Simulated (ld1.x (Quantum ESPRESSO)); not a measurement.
**A PAW potential for lutetium, from input to tests**

Do these settings give a usable potential? It is generated, then checked for transferability, scattering, ghosts and hardness.

Method: ld1.x (Quantum ESPRESSO) 7.5, PBE, scalar-relativistic.

### 1 Settings

The settings as typed:

```json
{
  "element": "lutetium (Lu, Z = 71)",
  "type": "PAW",
  "frozen core": "[Kr] 4d10",
  "valence charge": "25",
  "reference configuration": "4f14 5s2 5p6 5d1 6s2 6p0",
  "partial waves": "5s (bound): rcut 2.00, rcutus 2.15 bohr; 6s (bound): rcut 2.00, rcutus 2.15 bohr; 5p (bound): rcut 2.00, rcutus 2.35 bohr; 6p (bound, empty): rcut 2.00, rcutus 2.35 bohr; 5d (bound): rcut 2.20, rcutus 2.40 bohr; 5d channel at 0.3 Ry: rcut 2.20, rcutus 2.40 bohr; 4f (bound): rcut 0.95, rcutus 1.30 bohr; 4f channel at 4.45 Ry: rcut 0.95, rcutus 1.30 bohr",
  "local potential": "all-electron potential smoothed inside 1.45 bohr (lloc = -1)",
  "core correction": "Bessel-smoothed model core, default radius (core density twice the valence density)",
  "augmentation charge": "BESSEL, radius 0.85 bohr"
}
```

### 2 The generation run

Input file Lu.in:

```
 &input
   title='Lu', zed=71., rel=1, dft='PBE', iswitch=3,
   config='[Xe] 4f14 5d1 6s2 6p0',
   nld=4, rlderiv=2.60, eminld=-6.0, emaxld=5.0, deld=0.02
 /
 &inputp
   pseudotype=3, lpaw=.true., tm=.true., lloc=-1, rcloc=1.45,
   nlcc=.true., new_core_ps=.true.,
   which_augfun='BESSEL', rmatch_augfun=0.85,
   file_pseudopw='Lu.UPF', file_wfcaegen='ae.wfc', file_wfcncgen='nc.wfc', file_beta='beta', file_chi='chi', file_wfcusgen='us.wfc'
 /
8
5S  1  0   2.00   0.00  2.00  2.15  0.0
6S  2  0   2.00   0.00  2.00  2.15  0.0
5P  2  1   6.00   0.00  2.00  2.35  0.0
6P  3  1   0.00   0.00  2.00  2.35  0.0
5D  3  2   1.00   0.00  2.20  2.40  0.0
5D  3  2   0.00   0.30  2.20  2.40  0.0
4F  4  3  14.00   0.00  0.95  1.30  0.0
4F  4  3   0.00   4.45  0.95  1.30  0.0
 &test
   configts(1)='4f14 5s2 5p6 5d1 6s2 6p0'
 /
```

Run with:

```sh
$ ld1.x < Lu.in > Lu.out
```

Output in Lu.out (without the banner and most projector matrices):

```text
     Program LD1 v.7.5
     --------------------------- All-electron run ----------------------------

     Lu
     scalar relativistic calculation

     atomic number is 71.00
     dft =PBE   lsd =0 sic =0 latt =0  beta=0.20 tr2=1.0E-14
     Exchange-correlation= PBE
                           (   1   4   3   4   0   0   0)
     mesh =1271 r(mesh) = 100.71756 a.u. xmin = -7.00 dx = 0.01250
     1 Ry =  13.60569312 eV, c = 137.03599908

     n l     nl                  e(Ry)          e(Ha)          e(eV)
     1 0     1S 1( 2.00)     -4648.5360     -2324.2680    -63246.5547
     2 0     2S 1( 2.00)      -791.2845      -395.6422    -10765.9736
     2 1     2P 1( 6.00)      -696.0548      -348.0274     -9470.3078
     3 0     3S 1( 2.00)      -179.3236       -89.6618     -2439.8215
     3 1     3P 1( 6.00)      -150.7516       -75.3758     -2051.0794
     4 0     4S 1( 2.00)       -35.6988       -17.8494      -485.7065
     4 1     4P 1( 6.00)       -26.3256       -13.1628      -358.1779
     3 2     3D 1(10.00)      -116.4756       -58.2378     -1584.7315
     5 0     5S 1( 2.00)        -4.4877        -2.2439       -61.0585
     5 1     5P 1( 6.00)        -2.3270        -1.1635       -31.6611
     4 2     4D 1(10.00)       -14.1055        -7.0527      -191.9148
     4 3     4F 1(14.00)        -0.7073        -0.3537        -9.6238
     5 2     5D 1( 1.00)        -0.1286        -0.0643        -1.7493
     6 0     6S 1( 2.00)        -0.3424        -0.1712        -4.6591
     6 1     6P 1( 0.00)        -0.0988        -0.0494        -1.3448

     final scf error:  8.3E-15 reached in  37 iterations

     Etot =  -29126.697660 Ry,  -14563.348830 Ha, -396288.910042 eV

     Ekin =   31830.985536 Ry,   15915.492768 Ha,  433082.621009 eV
     Encl =  -71781.075823 Ry,  -35890.537911 Ha, -976631.289685 eV
     Eh   =   11423.681959 Ry,    5711.840979 Ha,  155427.111063 eV
     Exc  =    -600.289331 Ry,    -300.144666 Ha,   -8167.352428 eV

     normalization and overlap integrals

     s(1S/1S) =  1.000000  <r> =   0.0193  <r2> =    0.0005  r(max) =   0.0121
     s(2S/2S) =  1.000000  <r> =   0.0818  <r2> =    0.0079  r(max) =   0.0689
     s(2P/2P) =  1.000000  <r> =   0.0729  <r2> =    0.0065  r(max) =   0.0564
     s(3S/3S) =  1.000000  <r> =   0.2126  <r2> =    0.0517  r(max) =   0.1969
     s(3P/3P) =  1.000000  <r> =   0.2123  <r2> =    0.0523  r(max) =   0.1920
     s(4S/4S) =  1.000000  <r> =   0.4779  <r2> =    0.2579  r(max) =   0.4437
     s(4P/4P) =  1.000000  <r> =   0.5078  <r2> =    0.2935  r(max) =   0.4664
     s(3D/3D) =  1.000000  <r> =   0.1925  <r2> =    0.0434  r(max) =   0.1572
     s(5S/5S) =  1.000000  <r> =   1.1711  <r2> =    1.5453  r(max) =   1.0380
     s(5P/5P) =  1.000000  <r> =   1.3946  <r2> =    2.2180  r(max) =   1.1910
     s(4D/4D) =  1.000000  <r> =   0.5475  <r2> =    0.3481  r(max) =   0.4782
     s(4F/4F) =  1.000000  <r> =   0.7246  <r2> =    0.7011  r(max) =   0.4664
     s(5D/5D) =  1.000000  <r> =   2.9304  <r2> =   11.0633  r(max) =   1.8447
     s(6S/6S) =  1.000000  <r> =   3.6444  <r2> =   15.1664  r(max) =   3.0797
     s(6P/6P) =  1.000000  <r> =   5.3952  <r2> =   33.9240  r(max) =   4.2623

     ------------------------ End of All-electron run ------------------------

     --------------------- Generating PAW atomic setup --------------------

      Generating local potential from pseudized AE potential:
      Matching radius rcloc =   1.4500

      Local pseudo, rcloc= 1.437 Estimated cut-off energy=    12.10 Ry

      Computing core charge for nlcc:

       r > 0.57 : true rho core
      Core charge pseudized with two Bessel functions
      Integrated core pseudo-charge :  25.80
      Wfc-us  5S rcutus= 2.143  Estimated cut-off energy=    12.38 Ry
      Wfc-us  6S rcutus= 2.143  Estimated cut-off energy=    25.23 Ry
      Wfc-us  5P rcutus= 2.369  Estimated cut-off energy=    15.36 Ry
      Wfc-us  6P rcutus= 2.369  Estimated cut-off energy=    28.69 Ry
      Wfc-us  5D rcutus= 2.429  Estimated cut-off energy=    19.14 Ry
      Wfc-us  5D rcutus= 2.429  Estimated cut-off energy=    20.66 Ry
      Wfc-us  4F rcutus= 1.300  Estimated cut-off energy=    94.74 Ry
      Wfc-us  4F rcutus= 1.300  Estimated cut-off energy=    83.68 Ry

     Required augmentation: BESSEL   radius:    0.850000
     Suggested rho cutoff for augmentation: 208.76 Ry

     Estimated PAW energy =-1079.837293 Ryd

     The PAW screened D coefficients
     6.83857     6.21149     0.00000     0.00000     0.00000     0.00000
     0.00000     0.00000
     6.21149     4.22393     0.00000     0.00000     0.00000     0.00000
     0.00000     0.00000
     0.00000     0.00000     0.31073     1.24087     0.00000     0.00000
     0.00000     0.00000
     0.00000     0.00000     1.24087     0.74880     0.00000     0.00000
     0.00000     0.00000
     0.00000     0.00000     0.00000     0.00000     0.10768     0.09746
     0.00000     0.00000
     0.00000     0.00000     0.00000     0.00000     0.09746     0.08980
     0.00000     0.00000
     0.00000     0.00000     0.00000     0.00000     0.00000     0.00000
    -2.88144     0.42203
     0.00000     0.00000     0.00000     0.00000     0.00000     0.00000
     0.42203     1.02399

     The PAW descreened D coefficients (US)
     3.44352    -5.60799     0.00000     0.00000     0.00000     0.00000
     0.00000     0.00000
    -5.60799    -4.87587     0.00000     0.00000     0.00000     0.00000
     0.00000     0.00000
     0.00000     0.00000    11.44404    -4.42923     0.00000     0.00000
     0.00000     0.00000
     0.00000     0.00000    -4.42923    -4.32154     0.00000     0.00000
     0.00000     0.00000
     0.00000     0.00000     0.00000     0.00000     2.12320     1.90376
     0.00000     0.00000
     0.00000     0.00000     0.00000     0.00000     1.90376     1.68913
     0.00000     0.00000
     0.00000     0.00000     0.00000     0.00000     0.00000     0.00000
    16.42246     9.65620
     0.00000     0.00000     0.00000     0.00000     0.00000     0.00000
     9.65620     4.81569

     ------------------- End of pseudopotential generation -------------------

     [... the all-electron block is printed once more ...]


     Computing logarithmic derivative in   2.60150
     Computing logarithmic derivative in   2.60150
     Computing the partial wave expansion
     R is outside the sphere for l=    0 j= 0.00
     R is outside the sphere for l=    0 j= 0.00
     R is outside the sphere for l=    1 j= 0.00
     R is outside the sphere for l=    1 j= 0.00
     R is outside the sphere for l=    2 j= 0.00
     R is outside the sphere for l=    2 j= 0.00
     R is outside the sphere for l=    3 j= 0.00
     R is outside the sphere for l=    3 j= 0.00

     ---------------------- Testing the pseudopotential ----------------------

     Lu
     scalar relativistic calculation

     atomic number is 71.00   valence charge is 25.00
     dft = SLA  PW   PBX  PBC   lsd =0 sic =0 latt =0  beta=0.20 tr2=1.0E-14
     mesh =1271 r(mesh) = 100.71756 xmin = -7.00 dx = 0.01250

     n l     nl             e AE (Ry)        e PS (Ry)    De AE-PS (Ry)
     4 3     4F   1(14.00)       -0.70733       -0.70732       -0.00002
     1 0     5S   1( 2.00)       -4.48772       -4.48770       -0.00002
     2 1     5P   1( 6.00)       -2.32704       -2.32703       -0.00002
     3 2     5D   1( 1.00)       -0.12857       -0.12856       -0.00001
     2 0     6S   1( 2.00)       -0.34244       -0.34243       -0.00000
     3 1     6P   1( 0.00)       -0.09884       -0.09884       -0.00000

     eps = 5.4E-15  iter = 17

     Etot =  -29126.697660 Ry,  -14563.348830 Ha, -396288.910042 eV
     Etotps = -1079.837315 Ry,    -539.918658 Ha,  -14691.935135 eV

     Ekin =     984.116298 Ry,     492.058149 Ha,   13389.584350 eV
     Encl =   -1992.730464 Ry,    -996.365232 Ha,  -27112.479174 eV
     Ehrt =     529.066196 Ry,     264.533098 Ha,    7198.312302 eV
     Ecxc =    -600.289345 Ry,    -300.144673 Ha,   -8167.352613 eV
     (Ecc =    -109.579737 Ry,     -54.789869 Ha,   -1490.908274 eV)

     ---------------------- End of pseudopotential test ----------------------
```

It took 3 s on 1 thread of Neoverse-V1, shared host. This counts the later configuration tests of the new file too.

Partial waves on a coarse radial grid (AE all-electron, PS pseudo):

```
r (bohr)    5d AE   5d PS
   0.120   0.1527  0.0008
   0.240  -0.0344  0.0061
   0.360  -0.2153  0.0199
   0.480  -0.2133  0.0451
   0.600  -0.1014  0.0827
   0.720   0.0436  0.1325
   0.840   0.1827  0.1925
   0.960   0.3009  0.2591
   1.080   0.3949  0.3283
   1.200   0.4661  0.3954
   1.320   0.5178  0.4563
   1.440   0.5533  0.5075
   1.560   0.5760  0.5468
   1.680   0.5887  0.5735
   1.800   0.5938  0.5882
   1.920   0.5931  0.5926
   2.040   0.5882  0.5893
   2.160   0.5801  0.5809
   2.280   0.5697  0.5700
   2.400   0.5578  0.5578
   2.520   0.5449  0.5449
   2.640   0.5312  0.5312
   2.760   0.5172  0.5172
   2.880   0.5029  0.5029
   3.000   0.4885  0.4885
   3.120   0.4739  0.4739
```

### 3 Transferability test

Input file Lu.test.in:

```
 &input
   title='Lu', zed=71., rel=1, dft='PBE', iswitch=2,
   config='[Xe] 4f14 5d1 6s2 6p0'
 /
 &test
   file_pseudo='Lu.UPF', nconf=8,
   configts(1)='4f14 5s2 5p6 5d1 6s2 6p0',
   configts(2)='4f14 5s2 5p6 5d1 6s1 6p0',
   configts(3)='4f14 5s2 5p6 5d1 6s0 6p0',
   configts(4)='4f14 5s2 5p6 5d0 6s0 6p0',
   configts(5)='4f14 5s1 5p6 5d1 6s2 6p0',
   configts(6)='4f14 5s2 5p6 5d2 6s0 6p0',
   configts(7)='4f13 5s2 5p6 5d2 6s2 6p0',
   configts(8)='4f14 5s2 5p6 5d1 6s0 6p1'
 /
```

Run with:

```sh
$ ld1.x < Lu.test.in > Lu.test.out
```

Lu.test.out, the pseudopotential blocks, each with the warnings that came before it:

```text
     ---------------------- Testing the pseudopotential ----------------------

     Lu
     scalar relativistic calculation

     atomic number is 71.00   valence charge is 25.00
     dft =SLA  PW   PBX  PBC   lsd =0 sic =0 latt =0  beta=0.20 tr2=1.0E-14
     mesh =1271 r(mesh) = 100.71756 xmin = -7.00 dx = 0.01250

     n l     nl             e AE (Ry)        e PS (Ry)    De AE-PS (Ry)
     4 3     4F   1(14.00)       -0.70733       -0.70732       -0.00002
     1 0     5S   1( 2.00)       -4.48772       -4.48770       -0.00002
     2 1     5P   1( 6.00)       -2.32704       -2.32703       -0.00002
     3 2     5D   1( 1.00)       -0.12857       -0.12856       -0.00001
     2 0     6S   1( 2.00)       -0.34244       -0.34243       -0.00000
     3 1     6P   1( 0.00)       -0.09884       -0.09884       -0.00000

     eps = 6.2E-15  iter = 17

     Etot =  -29126.697660 Ry,  -14563.348830 Ha, -396288.910042 eV
     Etotps = -1079.837315 Ry,    -539.918658 Ha,  -14691.935134 eV

     Ekin =     984.116298 Ry,     492.058149 Ha,   13389.584346 eV
     Encl =   -1992.730464 Ry,    -996.365232 Ha,  -27112.479167 eV
     Ehrt =     529.066196 Ry,     264.533098 Ha,    7198.312300 eV
     Ecxc =    -600.289345 Ry,    -300.144672 Ha,   -8167.352613 eV
     (Ecc =    -109.579737 Ry,     -54.789869 Ha,   -1490.908274 eV)

     ---------------------- End of pseudopotential test ----------------------

     Warning: n=4, l=3 expected 0 nodes, found 1
     ---------------------- Testing the pseudopotential ----------------------

     Lu
     [...]
     n l     nl             e AE (Ry)        e PS (Ry)    De AE-PS (Ry)
     4 3     4F   1(14.00)       -1.20018       -1.24616        0.04598  !
     1 0     5S   1( 2.00)       -4.98116       -4.99397        0.01281  !
     2 1     5P   1( 6.00)       -2.82057       -2.83681        0.01624  !
     3 2     5D   1( 1.00)       -0.57837       -0.58137        0.00300
     2 0     6S   1( 1.00)       -0.75043       -0.74735       -0.00308
     3 1     6P   1( 0.00)       -0.44222       -0.43552       -0.00670  !

     eps = 2.3E-15  iter = 22

     Etot =  -29126.156336 Ry,  -14563.078168 Ha, -396281.544964 eV
     Etotps = -1079.301194 Ry,    -539.650597 Ha,  -14684.640838 eV
     dEtot_ae =       0.541323 Ry
     dEtot_ps =       0.536121 Ry,   Delta E=       0.005202 Ry

     [...]
     ---------------------- End of pseudopotential test ----------------------

     ---------------------- Testing the pseudopotential ----------------------

     Lu
     [...]
     n l     nl             e AE (Ry)        e PS (Ry)    De AE-PS (Ry)
     4 3     4F   1(14.00)       -1.78679       -1.81905        0.03226  !
     1 0     5S   1( 2.00)       -5.56918       -5.58041        0.01123  !
     2 1     5P   1( 6.00)       -3.40536       -3.41565        0.01029  !
     3 2     5D   1( 1.00)       -1.10711       -1.10973        0.00261
     2 0     6S   1( 0.00)       -1.21097       -1.21466        0.00370
     3 1     6P   1( 0.00)       -0.83773       -0.83392       -0.00380

     eps = 7.2E-15  iter = 18

     Etot =  -29125.180370 Ry,  -14562.590185 Ha, -396268.266270 eV
     Etotps = -1078.325343 Ry,    -539.162672 Ha,  -14671.363708 eV
     dEtot_ae =       1.517289 Ry
     dEtot_ps =       1.511972 Ry,   Delta E=       0.005317 Ry

     [...]
     ---------------------- End of pseudopotential test ----------------------

     ---------------------- Testing the pseudopotential ----------------------

     Lu
     [...]
     n l     nl             e AE (Ry)        e PS (Ry)    De AE-PS (Ry)
     4 3     4F   1(14.00)       -2.66105       -2.68431        0.02326  !
     1 0     5S   1( 2.00)       -6.44622       -6.45589        0.00967  !
     2 1     5P   1( 6.00)       -4.26010       -4.26969        0.00958  !
     3 2     5D   1( 0.00)       -1.84397       -1.84790        0.00393
     2 0     6S   1( 0.00)       -1.80314       -1.80521        0.00207
     3 1     6P   1( 0.00)       -1.33444       -1.33643        0.00198

     eps = 3.7E-15  iter = 28

     Etot =  -29123.713530 Ry,  -14561.856765 Ha, -396248.308892 eV
     Etotps = -1076.854748 Ry,    -538.427374 Ha,  -14651.355244 eV
     dEtot_ae =       2.984130 Ry
     dEtot_ps =       2.982567 Ry,   Delta E=       0.001563 Ry

     [...]
     ---------------------- End of pseudopotential test ----------------------
```

4 tests gave no usable energy difference (4f14 5s1 5p6 5d1 6s2 6p0; 4f14 5s2 5p6 5d2 6s0 6p0; 4f13 5s2 5p6 5d2 6s2 6p0; 4f14 5s2 5p6 5d1 6s0 6p1); the test run stopped with "negative rho".

Excitation and ionisation energies from 4f14 5s2 5p6 5d1 6s2 6p0, with the error of the potential. A star marks tests that logged a warning.

| valence configuration | charge | ΔE all-electron (eV) | error AE − PS (meV) |
| --- | --- | --- | --- |
| 4f14 5s2 5p6 5d1 6s1 6p0 * | +1 | 7.365 | +71 |
| 4f14 5s2 5p6 5d1 6s0 6p0 | +2 | 20.644 | +72 |
| 4f14 5s2 5p6 5d0 6s0 6p0 | +3 | 40.601 | +21 |

### 4 Does it scatter like the atom?

Taken from the files of the generation run. The phase is arctan(r·u′/u) with u = r·R, unwrapped, with energies in Ry. A pole is an energy at which the radial function vanishes at the test radius. The pseudo phase is shifted by a multiple of π to meet the all-electron one at the reference energy. Levels narrower than the energy grid can be missing from the poles. Left out: p, where the overlap operator is not positive , so their phases aren't trusted. The last column is the largest difference on the grid between −1 and +1 Ry.

| channel | radius (bohr) | reference (Ry) | poles AE | poles PS | window around the reference with phases within 0.05 rad (Ry) | largest difference near zero (rad) |
| --- | --- | --- | --- | --- | --- | --- |
| s | 2.60 | -0.34 | -4.43, 3.14 | -4.43, 2.92 | below 4.1 | 0.006 |
| d | 2.60 | -0.13 | 0.89 | 0.89 | below 3.0 | 0.000 |
| f | 2.60 | -0.71 | -0.68, 4.37 | -0.68, 4.37 | the whole range | 0.001 |

Phases (rad) along the scan:

```
E (Ry)    s AE    s PS    d AE    d PS
 -6.00   1.388   1.388   1.411   1.411
 -5.48   1.371   1.371   1.403   1.403
 -4.96   1.332   1.332   1.394   1.394
 -4.44  -1.555  -1.555   1.383   1.383
 -3.92  -1.752  -1.752   1.370   1.370
 -3.40  -1.787  -1.788   1.354   1.353
 -2.88  -1.819  -1.820   1.332   1.332
 -2.36  -1.858  -1.859   1.302   1.302
 -1.84  -1.913  -1.913   1.256   1.256
 -1.32  -2.001  -2.001   1.174   1.174
 -0.80  -2.168  -2.168   0.976   0.976
 -0.28  -2.577  -2.577   0.063   0.063
  0.24  -3.523  -3.526  -1.251  -1.250
  0.76  -4.195  -4.201  -1.534  -1.534
  1.28  -4.448  -4.455  -1.653  -1.653
  1.80  -4.568  -4.577  -1.740  -1.742
  2.32  -4.639  -4.651  -1.837  -1.844
  2.84  -4.689  -4.705  -1.989  -2.017
  3.36  -4.728  -4.752  -2.333  -2.485
  3.88  -4.762  -4.801  -3.292  -3.721
  4.40  -4.795  -4.864  -4.115  -4.325
  4.92  -4.830  -4.977  -4.395  -4.521
```

### 5 Cutoff and ghost test in a Bessel basis

This step uses the generator's waves and projectors in a separate script. Basis: spherical Bessel functions vanishing at 20 bohr, q² up to the cutoff; potential fixed at the reference.

No cutoffs are read. The overlap operator is not positive in p (lowest eigenvalue -0.331), so the test is not defined there. The ghost test is not conclusive.

### 6 What came out

| quantity | value |
| --- | --- |
| cutoffs | not determined |
| bound ghosts | not determined |
| largest test error (AE − PS) | +72 meV, for 4f14 5s2 5p6 5d1 6s0 6p0 (4 tests unsolved) |
| largest phase difference near zero energy, channels read | 0.006 rad |
| lowest eigenvalue of the overlap (Bessel basis) | -0.331 (p) |

What this shows: The overlap operator is not positive definite in p, so a plane-wave run would break down once the basis is large enough. The worst unpolarised test, 4f14 5s2 5p6 5d1 6s0 6p0, is off by 72 meV on 20.6 eV; by total energies transferability rates as fair where solved. The test run broke off, so later configurations gave nothing; the verdict rests on few tests. No cutoffs are read. Ghosts could not be judged. Near zero energy the phases of the channels with partial waves that could be evaluated agree within 0.006 rad. These are tests on the free atom; a crystal test is still owed.
